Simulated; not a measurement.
# GaAs: the cost of one run

Computed with an electronic-structure code (DFT PBE, scalar-relativistic, plane waves, PAW, unless a step's input says otherwise).

29 further runs of the same task are left out: 29 set aside as unsound or not needed. Runs told in other sessions of the task aren't counted.

**1. The starting structure**

It takes space group P-6m2 (No. 187, hexagonal). Conventional cell: a = 3.857 Å, b = 3.857 Å, c = 28.000 Å, α = 90.00°, β = 90.00°, γ = 120.00°. Ga (site symmetry -6m2) has 3 As at 2.23 Å in its first shell of neighbours. As (site symmetry -6m2) has 3 Ga at 2.23 Å in its first shell of neighbours.

Structure file:

```
CELL_PARAMETERS angstrom
3.85700 0.00000 0.00000
-1.92850 3.34026 0.00000
0.00000 0.00000 28.00000
ATOMIC_POSITIONS crystal
Ga 0.33333 0.66667 0.50000
As 0.66667 0.33333 0.50000
```

This is the geometry of the first run shown, built on a cell relaxed beforehand with the same method.

**2. What is varied**

Atoms count from 1 in the order of the input.

The lattice constant and the buckling of a sheet are varied, nothing relaxed.

First coordinate, lattice constant a of the sheet (both vectors scaled alike): 8 values from 3.792 to 4.248 Å. Second coordinate, buckling: height of Ga1 above As2: 8 values from 0.000 to 1.000 Å.

Nothing else is relaxed. Points are written as (first, second).

**3. Point (3.857 Å, 0.000 Å)**

Along c the cell is not periodic, so the sheet has no images above or below.

Input file input.yaml:

```yaml
crystal:
  lattice:
    - [3.857, 0.0, 0.0]
    - [-1.9285, 3.3402599824, 0.0]
    - [0.0, 0.0, 28.0]
  atoms:
    - { symbol: Ga, position: [0.3333333333, 0.6666666667, 0.5] }
    - { symbol: As, position: [0.6666666667, 0.3333333333, 0.5] }
  periodic: [true, true, false]
basis:
  ecutwfc: 420
kpoints:
  mp_grid: { grid: [9, 9, 1] }
hamiltonian:
  xc: pbe
  pseudopotentials: { kind: paw, paw: { folder: soft_1 } }
scf:
  occupations: { method: gaussian, width: 0.02 }
output:
  forces: true
  stress: true
  eigenvalues: true
```

On the command line:

```sh
dft run input.yaml --threads 1 --pin off --max-ram 3072MiB --backend cpu --events-out ev --progress --plain --runs-dir out
```

What time and memory should one allow on 1 thread of Arm Neoverse N1, shared host?

About 13 s, with a peak of 0.45 GiB.
